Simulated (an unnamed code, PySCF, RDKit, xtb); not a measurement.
**Isomers of C2H6S2W, a sample narrowed down**

A sample of isomers of C2H6S2W is drawn. Aim: find which of them has the lowest free energy at 298.15 K, then its properties. The sample is small against all isomers, and the most stable one of this formula need not be in it. One structure proposed beforehand is put among the starts (marked given), to see whether the search confirms or beats it.

Plan: many cheap relaxations first (GFN2-xTB), then density-functional screening, relaxation at PBE0-D4/def2-SVP, vibrations (at GFN2-xTB) and a final energy. The numbers are computed, not measured.

1 further run of the same task is left out (set aside as unsound or not needed).

## Step 1: Candidates

Isomers were drawn by moving bonds and hydrogen atoms under normal valences; this is a sample, not all of them. O–O, O–halogen and N–halogen bonds and N–N–N chains are not drawn. That gives 1 candidate.

```csv
label,SMILES,spin
c656,[CH3][W]([CH3])(=[S])=[S],singlet
```

Candidates are built by distance geometry, with a force field where one applies, in up to four conformers (letters a to d). 6 more come from a given structure, shaken or with two atoms exchanged.

## Step 2: First filter: tight binding

All 10 starts are relaxed the same way. One of them, c651 (given structure shaken), in full:

start.xyz reads:

```xyz
11
c651
C     -1.690946     0.416808     0.918541
C      1.745977    -1.323813     0.141559
S     -0.706456    -0.496257    -2.394101
S      0.700915     2.132015    -1.493112
W      0.544918     0.380898    -0.458152
H     -0.964377     1.408476     1.958479
H     -2.321495     1.084531    -0.117004
H     -2.263660    -0.370332     0.803056
H      1.159882    -0.631565     1.464052
H      2.662379    -0.708630     0.129725
H      1.254056    -2.177792    -0.309285
```

Started as:

```sh
$ xtb start.xyz --gfn 2 --opt
```

What it wrote, shortened:

```text
* xtb version 6.7.1
[...]
          :  # basis functions                  44          :
[...]
          :  # electrons                        32          :
[...]
          :  Hamiltonian                  GFN2-xTB          :
[...]
          :  net charge                          0          :
          :  unpaired electrons                  0          :
[...]
   *** convergence criteria satisfied after 32 iterations ***
[...]
   *** GEOMETRY OPTIMIZATION CONVERGED AFTER 25 ITERATIONS ***
[...]
   *** convergence criteria satisfied after 4 iterations ***
[...]
         ::                     SUMMARY                     ::
         :::::::::::::::::::::::::::::::::::::::::::::::::::::
         :: total energy             -16.322569100747 Eh    ::
         :: gradient norm              0.000597213977 Eh/a0 ::
         :: HOMO-LUMO gap              1.385555687136 eV    ::
         ::.................................................::
         :: SCC energy               -16.459438783128 Eh    ::
         :: -> isotropic ES            0.005392553664 Eh    ::
         :: -> anisotropic ES          0.001190502334 Eh    ::
         :: -> anisotropic XC          0.005082846852 Eh    ::
         :: -> dispersion             -0.009117442286 Eh    ::
         :: repulsion energy           0.136869682381 Eh    ::
         :: add. restraining           0.000000000000 Eh    ::
         :: total charge               0.000000000000 e     ::
         :::::::::::::::::::::::::::::::::::::::::::::::::::::
[...]
        16        2.0000           -0.3848520             -10.4724 (HOMO)
        17                         -0.3339338              -9.0868 (LUMO)
[...]
     #   Z          covCN         q      C6AA      α(0)
     1   6          3.694    -0.179    24.199     7.038
     2   6          3.694    -0.180    24.208     7.039
     3  16          0.948    -0.245   149.528    20.683
     4  16          0.948    -0.243   149.467    20.678
     5  74          3.749     0.400   479.985    48.320
     6   1          0.922     0.071     2.070     2.250
     7   1          0.923     0.080     1.979     2.200
     8   1          0.922     0.073     2.058     2.244
     9   1          0.921     0.074     2.046     2.237
    10   1          0.923     0.076     2.018     2.221
    11   1          0.923     0.072     2.061     2.245
[...]
     #   Z sym  total        # sym  WBO       # sym  WBO       # sym  WBO
 ---------------------------------------------------------------------------
     1   6      3.929 --     5      1.081     7      0.910     6      0.897
                             8      0.897
     2   6      3.926 --     5      1.085    10      0.915    11      0.912
                             9      0.876
     3  16      2.646 --     5      2.342     4      0.157
     4  16      2.647 --     5      2.343     3      0.157
     5  74      7.329 --     4      2.343     3      2.342     2      1.085
                             1      1.081     9      0.106
     6   1      0.995 --     1      0.897
     7   1      0.993 --     1      0.910
     8   1      0.995 --     1      0.897
     9   1      0.995 --     2      0.876     5      0.106
    10   1      0.994 --     2      0.915
[...]
molecular dipole:
                 x           y           z       tot (Debye)
 q only:       -0.100      -0.562       1.453
   full:       -0.140      -0.853       2.208       6.027
molecular quadrupole (traceless):
[...]
          | TOTAL ENERGY              -16.322569100747 Eh   |
          | GRADIENT NORM               0.000597213977 Eh/α |
          | HOMO-LUMO GAP               1.385555687136 eV   |
           -------------------------------------------------
[...]
```

## Step 3: The minima found

10 of the 10 relaxations converged; the search merged 6 into others by its test of bonds and energy. 4 distinct structures remain:

```csv
label,start,SMILES after,spin,energy (kcal/mol)
c750,altered,[CH3][W]([CH3])(=[S])=[S],singlet,0.0
c784,altered,[CH3][W]([CH3])(=[S])=[S],triplet,35.2
c358,altered,[CH3][W]([SH])[C][SH2] ‡,triplet,130.8
c861,altered,[C][W]([CH3])([SH])[SH2] ‡,singlet,151.2
```

‡ marks the bonded skeleton alone, with all bonds drawn single: no Lewis structure was assigned that passes a check against the bond lengths.

GFN2-xTB has no spin polarisation, so it can't rank spin states and is rough for open shells.

## Step 4: Single points on the low minima

A choice of the minima (the low ones first, few conformers of a pattern, up to a cap) and the lowest that fell apart get a single point at r2SCAN-D4/def2-SVP on the tight-binding geometry. Some singlets are also tried as triplets at the same geometry (label ending in t). The first, c750:

input.yaml reads:

```yaml
crystal:
  periodic: [false, false, false]
  atoms:
    - {symbol: C, position_ang: [-1.838415, 0.701396, 0.307225]}
    - {symbol: C, position_ang: [1.378961, -0.906984, 0.261799]}
    - {symbol: S, position_ang: [-0.377462, -0.287586, -2.747721]}
    - {symbol: S, position_ang: [1.004991, 2.410526, -0.909670]}
    - {symbol: W, position_ang: [0.038505, 0.460796, -0.740967]}
    - {symbol: H, position_ang: [-1.708400, 1.215167, 1.278559]}
    - {symbol: H, position_ang: [-2.589176, 1.281034, -0.253248]}
    - {symbol: H, position_ang: [-2.296869, -0.287932, 0.512573]}
    - {symbol: H, position_ang: [1.313604, -0.743918, 1.359175]}
    - {symbol: H, position_ang: [2.440243, -0.780818, -0.006478]}
    - {symbol: H, position_ang: [1.131963, -1.967135, 0.071419]}
basis:
  gaussian: {orbitals: def2-SVP}
hamiltonian: {xc: r2scan, dispersion: d4}
scf: {lower_state_search: "off"}
output: {orbitals: {seedname: orbitals}}
```

Started as:

```sh
$ dft run input.yaml --threads 2 --pin off --max-ram 6090MiB --events-out events.jsonl --progress --plain --runs-dir runs
```

What it wrote, shortened:

```text
Warning: RAYON_NUM_THREADS=2 ignored (pool sized by the plan → 2); use --threads N
Functional definition: r2SCAN
  name "r2SCAN"
[...]
1381 factors; their error is unknown
[...]
mean field -25661.11471842 eV, -943.0285721736 hartree, gradient 6.4e-6 eV, S^2 0.000000; 0 other end points of the search recorded, 0 dependent functions left out
reference -25661.11473797 eV, -943.0285728922 hartree; 32, 32 occupied and 94, 94 virtual orbitals, 1381 factors
Total energy: -25661.19429667 eV, -943.0314966206 hartree
Checks for a lower state left out: stability, starts, cluster_reference, orbital_swaps, neighbouring_geometries, increment
```

Run time: 3.9 s. Hardware: 2 threads of Arm Neoverse V1, shared host; peak memory 0.17 GiB.

Relative energies in kcal/mol, each column from its lowest structure that stays in one piece:

```csv
label,SMILES,spin,GFN2-xTB,r2SCAN-D4/def2-SVP
c750,[CH3][W]([CH3])(=[S])=[S],singlet,0.0,0.0
c784,[CH3][W]([CH3])(=[S])=[S],triplet,35.2,53.8
c861,[C][W]([CH3])([SH])[SH2] ‡,singlet,151.2,142.1
c358,[CH3][W]([SH])[C][SH2] ‡,triplet,130.8,149.2
c861t,[C][W]([CH3])([SH])[SH2] ‡,triplet,–,160.0
```

‡ marks the bonded skeleton alone, with all bonds drawn single: no Lewis structure was assigned that passes a check against the bond lengths.

## Step 5: Refinement at PBE0-D4/def2-SVP

3 candidates are relaxed at PBE0-D4/def2-SVP (chosen among the lowest in one piece, with other spins of them). The first, c750:

input.yaml reads:

```yaml
crystal:
  periodic: [false, false, false]
  atoms:
    - symbol: C
      position_ang: [-1.838415, 0.701396, 0.307225]
    - symbol: C
      position_ang: [1.378961, -0.906984, 0.261799]
    - symbol: S
      position_ang: [-0.377462, -0.287586, -2.747721]
    - symbol: S
      position_ang: [1.004991, 2.410526, -0.909670]
    - symbol: W
      position_ang: [0.038505, 0.460796, -0.740967]
    - symbol: H
      position_ang: [-1.708400, 1.215167, 1.278559]
    - symbol: H
      position_ang: [-2.589176, 1.281034, -0.253248]
    - symbol: H
      position_ang: [-2.296869, -0.287932, 0.512573]
    - symbol: H
      position_ang: [1.313604, -0.743918, 1.359175]
    - symbol: H
      position_ang: [2.440243, -0.780818, -0.006478]
    - symbol: H
      position_ang: [1.131963, -1.967135, 0.071419]
basis:
  gaussian: {orbitals: def2-SVP}
total_charge: 0
hamiltonian: {xc: pbe0, dispersion: d4}
scf: {lower_state_search: "off"}
relax: {f_tol: 0.006}
```

Started as:

```sh
$ dft run input.yaml --threads 2 --pin off --max-ram 6090MiB --events-out events.jsonl --progress --plain --runs-dir runs
```

What it wrote, shortened:

```text
Warning: RAYON_NUM_THREADS=2 ignored (pool sized by the plan → 2); use --threads N
[...]
Functional definition: PBE0
  name "PBE0"
[...]
1350 factors; integrals over basis functions are off by at most 3.7e-4 eV
[...]
mean field -25651.92177650 eV, -942.6907377894 hartree, gradient 2.7e-6 eV, S^2 0.000000; 0 other end points of the search recorded, 0 dependent functions left out
[...]
reference -25651.92182328 eV, -942.6907395086 hartree; 32, 32 occupied and 94, 94 virtual orbitals, 1350 factors
relax step   1: F+E_penalty+E_count = -25652.20505255 eV  Δ(F+E_penalty+E_count) = +0.000e0 eV  max|allowed force component| = 1.723e0 eV/Å  Δτ_max = 0.0000 Å  (18 SCF iters, accepted)
[...]
relax step   7: F+E_penalty+E_count = -25652.45444220 eV  Δ(F+E_penalty+E_count) = -2.970e-4 eV  max|allowed force component| = 1.673e-3 eV/Å  Δτ_max = 0.0139 Å  (24 SCF iters, accepted)
[...]
Atom 2 at    -0.317575    -0.290301    -2.667010 Å, force    -0.000031    -0.000652     0.000194 eV/Å
Atom 3 at     0.948128     2.386637    -0.768079 Å, force     0.000479     0.001803     0.001392 eV/Å
Atom 4 at     0.038086     0.466104    -0.712212 Å, force    -0.000833    -0.001279    -0.003558 eV/Å
Atom 5 at    -1.620254     1.018018     1.289881 Å, force    -0.000466    -0.000594    -0.000524 eV/Å
Atom 6 at    -2.492549     1.328862    -0.241082 Å, force     0.000109    -0.000838    -0.000130 eV/Å
Atom 7 at    -2.271645    -0.358176     0.313085 Å, force     0.000017    -0.000092    -0.000335 eV/Å
Atom 8 at     1.506970    -0.466992     1.296076 Å, force     0.000402    -0.001071    -0.001587 eV/Å
Atom 9 at     2.309096    -0.941282    -0.231582 Å, force    -0.003025    -0.000054     0.002218 eV/Å
Atom 10 at     0.863203    -1.843397     0.314194 Å, force     0.000688     0.002402     0.000738 eV/Å
Dipole moment:    -0.161087    -0.338235     0.584456 e Å
Checks for a lower state left out: stability, starts, cluster_reference, orbital_swaps, neighbouring_geometries, increment
```

Run time: 32 s. Hardware: 2 threads of Arm Neoverse V1, shared host; peak memory 0.28 GiB.

Energy change by step (eV): 0.0000, -0.1328, -0.2429, -0.2462, -0.2482, -0.2491, -0.2494, -0.2494.

After the run. Bond lengths: C1–W5 2.090 Å, C2–W5 2.090 Å, S3–W5 2.126 Å, S4–W5 2.126 Å, C1–H6 1.105 Å, C1–H7 1.102 Å, C1–H8 1.105 Å, C2–H9 1.105 Å, C2–H10 1.102 Å, C2–H11 1.105 Å. Some angles: C1–W5–C2 112.1°, C1–W5–S3 108.3°, C1–W5–S4 108.3°, C2–W5–S3 108.3°, C2–W5–S4 108.3°, S3–W5–S4 111.6°, W5–C1–H6 108.6°, W5–C1–H7 112.9°, W5–C1–H8 108.7°, W5–C2–H9 108.6°.

## Step 6: Ranking at PBE0-D4/def2-SVP

```csv
label,spin,r2SCAN-D4/def2-SVP (kcal/mol),"PBE0-D4/def2-SVP, relaxed (kcal/mol)",time
c750,singlet,0.0,0.0,32 s
c784,triplet,53.8,49.5,3.5 min
c861,singlet,142.1,116.9,98 s
```

c750: Bond lengths: C1–W5 2.090 Å, C2–W5 2.090 Å, S3–W5 2.126 Å, S4–W5 2.126 Å, C1–H6 1.105 Å, C1–H7 1.102 Å, C1–H8 1.105 Å, C2–H9 1.105 Å, C2–H10 1.102 Å, C2–H11 1.105 Å. Some angles: C1–W5–C2 112.1°, C1–W5–S3 108.3°, C1–W5–S4 108.3°, C2–W5–S3 108.3°, C2–W5–S4 108.3°, S3–W5–S4 111.6°, W5–C1–H6 108.6°, W5–C1–H7 112.9°, W5–C1–H8 108.7°, W5–C2–H9 108.6°.

c784: Bond lengths: C1–W5 2.094 Å, C2–W5 2.094 Å, S3–W5 2.197 Å, S4–W5 2.197 Å, C1–H6 1.109 Å, C1–H7 1.102 Å, C1–H8 1.107 Å, C2–H9 1.107 Å, C2–H10 1.102 Å, C2–H11 1.109 Å. Some angles: C1–W5–C2 112.5°, C1–W5–S3 111.0°, C1–W5–S4 113.1°, C2–W5–S3 113.1°, C2–W5–S4 111.0°, S3–W5–S4 94.8°, W5–C1–H6 106.3°, W5–C1–H7 115.3°, W5–C1–H8 110.0°, W5–C2–H9 110.1°.

c861: Bond lengths: C1–W5 2.102 Å, C2–W5 1.736 Å, S3–W5 2.305 Å, S4–W5 2.487 Å, C1–H6 1.116 Å, C1–H7 1.099 Å, C1–H8 1.104 Å, S4–H9 1.360 Å, S4–H10 1.351 Å, S3–H11 1.362 Å. Some angles: C1–W5–C2 100.7°, C1–W5–S3 112.5°, C1–W5–S4 119.1°, C2–W5–S3 98.8°, C2–W5–S4 89.3°, S3–W5–S4 125.0°, W5–C1–H6 98.0°, W5–C1–H7 118.2°, W5–C1–H8 113.8°, W5–S3–H11 97.8°.

## Step 7: Vibrations and thermal terms

The lowest few go on as finalists. In this search the thermal terms come from GFN2-xTB at its own nearest minimum. The first, c750:

start.xyz reads:

```xyz
11
c750
C     -1.799433     0.639691     0.267286
C      1.333917    -0.844618     0.272109
S     -0.317575    -0.290301    -2.667010
S      0.948128     2.386637    -0.768079
W      0.038086     0.466104    -0.712212
H     -1.620254     1.018018     1.289881
H     -2.492549     1.328862    -0.241082
H     -2.271645    -0.358176     0.313085
H      1.506970    -0.466992     1.296076
H      2.309096    -0.941282    -0.231582
H      0.863203    -1.843397     0.314194
```

Started as:

```sh
$ xtb start.xyz --gfn 2 --ohess tight
```

What it wrote, shortened:

```text
* xtb version 6.7.1
[...]
          :  # basis functions                  44          :
[...]
          :  # electrons                        32          :
[...]
          :  Hamiltonian                  GFN2-xTB          :
[...]
          :  net charge                          0          :
          :  unpaired electrons                  0          :
[...]
   *** convergence criteria satisfied after 23 iterations ***
[...]
   *** GEOMETRY OPTIMIZATION CONVERGED AFTER 9 ITERATIONS ***
[...]
   *** convergence criteria satisfied after 3 iterations ***
[...]
         ::                     SUMMARY                     ::
         :::::::::::::::::::::::::::::::::::::::::::::::::::::
         :: total energy             -16.322644001280 Eh    ::
         :: gradient norm              0.000268616504 Eh/a0 ::
         :: HOMO-LUMO gap              1.342647896966 eV    ::
         ::.................................................::
         :: SCC energy               -16.459464305491 Eh    ::
         :: -> isotropic ES            0.005449103358 Eh    ::
         :: -> anisotropic ES          0.001175024503 Eh    ::
         :: -> anisotropic XC          0.005088271310 Eh    ::
         :: -> dispersion             -0.009118772357 Eh    ::
         :: repulsion energy           0.136820304211 Eh    ::
         :: add. restraining           0.000000000000 Eh    ::
         :: total charge              -0.000000000000 e     ::
         :::::::::::::::::::::::::::::::::::::::::::::::::::::
[...]
        16        2.0000           -0.3846597             -10.4671 (HOMO)
        17                         -0.3353183              -9.1245 (LUMO)
[...]
molecular dipole:
                 x           y           z       tot (Debye)
 q only:       -0.361      -0.757       1.308
   full:       -0.545      -1.144       1.976       5.967
molecular quadrupole (traceless):
[...]
          | TOTAL ENERGY              -16.322644001280 Eh   |
          | TOTAL ENTHALPY            -16.243031587920 Eh   |
          | TOTAL FREE ENERGY         -16.289762898791 Eh   |
          | GRADIENT NORM               0.000268606874 Eh/α |
[...]
```

## Step 8: Thermal terms of the finalists

As xtb prints them, at 298.15 K, with its own treatment of low modes:

```csv
label,SMILES,spin,lowest mode (cm⁻¹),zero-point (kcal/mol),G − E (kcal/mol)
c750,[CH3][W]([CH3])(=[S])=[S],singlet,17,43.3,20.6
c784,[CH3][W]([CH3])(=[S])=[S],triplet,76,43.9,21.1
c861,[C][W]([CH3])([SH])[SH2] ‡,singlet,64,38.3,14.4
```

‡ marks the bonded skeleton alone, with all bonds drawn single: no Lewis structure was assigned that passes a check against the bond lengths.

## Step 9: Energies at the top level

Single points at CCSD(T)/def2-SVP on the refined geometries decide the order.

c750, CCSD(T)/def2-SVP:

input.yaml reads:

```yaml
crystal:
  periodic: [false, false, false]
  atoms:
    - {symbol: C, position_ang: [-1.799433, 0.639691, 0.267286]}
    - {symbol: C, position_ang: [1.333917, -0.844618, 0.272109]}
    - {symbol: S, position_ang: [-0.317575, -0.290301, -2.667010]}
    - {symbol: S, position_ang: [0.948128, 2.386637, -0.768079]}
    - {symbol: W, position_ang: [0.038086, 0.466104, -0.712212]}
    - {symbol: H, position_ang: [-1.620254, 1.018018, 1.289881]}
    - {symbol: H, position_ang: [-2.492549, 1.328862, -0.241082]}
    - {symbol: H, position_ang: [-2.271645, -0.358176, 0.313085]}
    - {symbol: H, position_ang: [1.506970, -0.466992, 1.296076]}
    - {symbol: H, position_ang: [2.309096, -0.941282, -0.231582]}
    - {symbol: H, position_ang: [0.863203, -1.843397, 0.314194]}
basis:
  gaussian:
    orbitals: def2-SVP
correlation:
  method: ccsd_t
  frozen_orbitals: {S: 5, C: 1, H: 0, W: 0}
total_charge: 0
```

Started as:

```sh
$ dft run input.yaml --threads 2 --pin off --max-ram 6090MiB --events-out events.jsonl --progress --plain --runs-dir runs
```

What it wrote, shortened:

```text
Warning: RAYON_NUM_THREADS=2 ignored (pool sized by the plan → 2); use --threads N
Functional definition: HF
  name "HF"
[...]
1241 factors; integrals over basis functions are off by at most 1.1e-3 eV
[...]
mean field -25589.81449850 eV, -940.4083374206 hartree, gradient 2.0e-6 eV, S^2 0.000000; 1 other end points of the search recorded, 0 dependent functions left out
12 core orbitals not correlated: weight in the atoms' cores, before any rotation towards them, 1.000 or more for the frozen orbitals, at most 0.000 for the correlated occupied ones
reference -25589.81449850 eV, -940.4083374206 hartree; 20, 20 occupied and 94, 94 virtual orbitals, 1241 factors
second order -25.90318081 eV of doubles, -0.00000000 eV of singles
cycle   1  -23.97243577 eV  change     1.9e0 eV  update   2.8e-1
[...]
cycle  12  -25.63482942 eV  change   -1.4e-5 eV  update   1.5e-5
perturbative correction -1.39535840 eV, -0.0512784753 hartree
Total energy: -25616.84468632 eV, -941.4016785013 hartree
```

Wall time 37 s (2 threads of Arm Neoverse V1, shared host); peak memory 0.82 GiB.

## Step 10: c750 at MP2/def2-TZVPP

input.yaml reads:

```yaml
crystal:
  periodic: [false, false, false]
  atoms:
    - symbol: C
      position_ang: [-1.799433, 0.639691, 0.267286]
    - symbol: C
      position_ang: [1.333917, -0.844618, 0.272109]
    - symbol: S
      position_ang: [-0.317575, -0.290301, -2.667010]
    - symbol: S
      position_ang: [0.948128, 2.386637, -0.768079]
    - symbol: W
      position_ang: [0.038086, 0.466104, -0.712212]
    - symbol: H
      position_ang: [-1.620254, 1.018018, 1.289881]
    - symbol: H
      position_ang: [-2.492549, 1.328862, -0.241082]
    - symbol: H
      position_ang: [-2.271645, -0.358176, 0.313085]
    - symbol: H
      position_ang: [1.506970, -0.466992, 1.296076]
    - symbol: H
      position_ang: [2.309096, -0.941282, -0.231582]
    - symbol: H
      position_ang: [0.863203, -1.843397, 0.314194]
basis:
  gaussian: {orbitals: def2-TZVPP}
correlation: {method: mp2, frozen_orbitals: {S: 5, C: 1, H: 0, W: 0}}
```

Started as:

```sh
$ dft run input.yaml --threads 2 --pin off --max-ram 6090MiB --events-out events.jsonl --progress --plain --runs-dir runs
```

What it wrote:

```text
Warning: RAYON_NUM_THREADS=2 ignored (pool sized by the plan → 2); use --threads N
[... 2 set-up lines as earlier in the session ...]
  exchange = exact_x
  correlation = 0
1695 factors; integrals over basis functions are off by at most 1.1e-3 eV
mean field evaluation 1: about -25594.4980 eV, gradient 4.8e1 eV
mean field evaluation 2: about -25594.8530 eV, gradient 4.8e1 eV
mean field evaluation 4: about -25600.1433 eV, gradient 1.1e1 eV
mean field evaluation 8: about -25600.4908 eV, gradient 1.0e0 eV
mean field evaluation 16: about -25600.4959 eV, gradient 2.1e-6 eV
mean field -25600.49585800 eV, -940.8008701423 hartree, gradient 2.0e-6 eV, S^2 0.000000; 1 other end points of the search recorded, 0 dependent functions left out
12 core orbitals not correlated: weight in the atoms' cores, before any rotation towards them, 1.000 or more for the frozen orbitals, at most 0.000 for the correlated occupied ones
reference -25600.49585800 eV, -940.8008701423 hartree; 20, 20 occupied and 254, 254 virtual orbitals, 1695 factors
second order -33.59554943 eV of doubles, -0.00000000 eV of singles
Total energy: -25634.09140743 eV, -942.0354838120 hartree
```

It took 14 s on 2 threads of Arm Neoverse V1, shared host; peak memory 0.82 GiB.

(Continued in part 2 of 2.)
